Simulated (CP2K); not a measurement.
# A workflow on C3H7ClZn (SMILES C[CH](C)[Zn][Cl]), part 2 of 4

CP2K 2026.2. The steps go on from the part before.

## Step 3: The doublet anion: energy and gradient at GFN1-xTB (run 2)

mol.inp reads:

```
&force_eval
   method Quickstep
   &dft
      charge -1
      multiplicity 2
      spin_polarized T
      # Quickstep
      &qs
         method XTB
         eps_default 1.0E-10
         &xtb
            gfn_type TBLITE
            &tblite
               method GFN1
            &end tblite
            check_atomic_charges F
         &end xtb
      &end qs
      # cluster boundary conditions
      &poisson
         periodic NONE
         poisson_solver ANALYTIC
      &end poisson
      # self-consistent field
      &scf
         scf_guess ATOMIC
         eps_scf 1.0E-06
         max_scf 150
         added_mos 2
         &diagonalization
            algorithm STANDARD
         &end diagonalization
         &mixing
            method DIRECT_P_MIXING
            alpha 0.4
         &end mixing
         &smear ON
            method FERMI_DIRAC
            electronic_temperature [K] 300
         &end smear
      &end scf
      &print
         &moments
            periodic F
            reference COM
            max_moment 1
         &end moments
         &mo ON
            energies T
            occupation_numbers T
            ndigits 6
            &each
               qs_scf 0
            &end each
            add_last NUMERIC
         &end mo
         &hirshfeld OFF
         &end hirshfeld
      &end print
   &end dft
   &subsys
      # box in angstrom
      &cell
         abc 12.3 13.2 11.5
         periodic NONE
      &end cell
      &coord
         C      4.759242     4.882594     6.194173
         C      6.118047     5.584956     6.239529
         C      7.245141     4.594393     5.938657
         Zn     6.181720     7.219886     5.026712
         Cl     6.244423     8.957420     3.755463
         H      3.952490     5.575788     6.441125
         H      4.561348     4.455917     5.209190
         H      4.739207     4.067667     6.924212
         H      6.266285     5.957606     7.262727
         H      8.220585     5.081114     6.001602
         H      7.139044     4.156431     4.944454
         H      7.226745     3.779690     6.669153
      &end coord
      &topology
         &center_coordinates
         &end center_coordinates
      &end topology
   &end subsys
   # extra output
   &print
      &forces ON
      &end forces
   &end print
&end force_eval

&global
   project mol
   run_type ENERGY_FORCE
   print_level MEDIUM
&end global
```

Command:

```console
$ OMP_NUM_THREADS=1 cp2k.psmp mol.inp > mol.out
```

Standard output, shortened:

```text
CP2K| version string:                                       CP2K version 2026.2
[...]
 GLOBAL| Method name                                                        CP2K
[...]
 GLOBAL| Run type                                                   ENERGY_FORCE
[...]
                             - Atoms:                                         12
[...]
                             - Spherical basis functions:                     39
[...]
 Number of electrons:                                                         15
[...]
  *** SCF run converged in    12 steps ***
[...]
  Fermi energy:                                                -0.05432565614446
[...]
 TB_DIPOLE| Moment [Debye]         -0.11778761      -2.68928284       1.74760831
 TB_DIPOLE| Derivative [a.u.]       0.00000000       0.00000000       0.00000000
[...]
 ENERGY| Total FORCE_EVAL ( QS ) energy [hartree]            -15.346182567297596
[...]
```

Wall time 0.3 s (1 thread of Arm Neoverse V1, shared host).

[end of part 2 of 4]
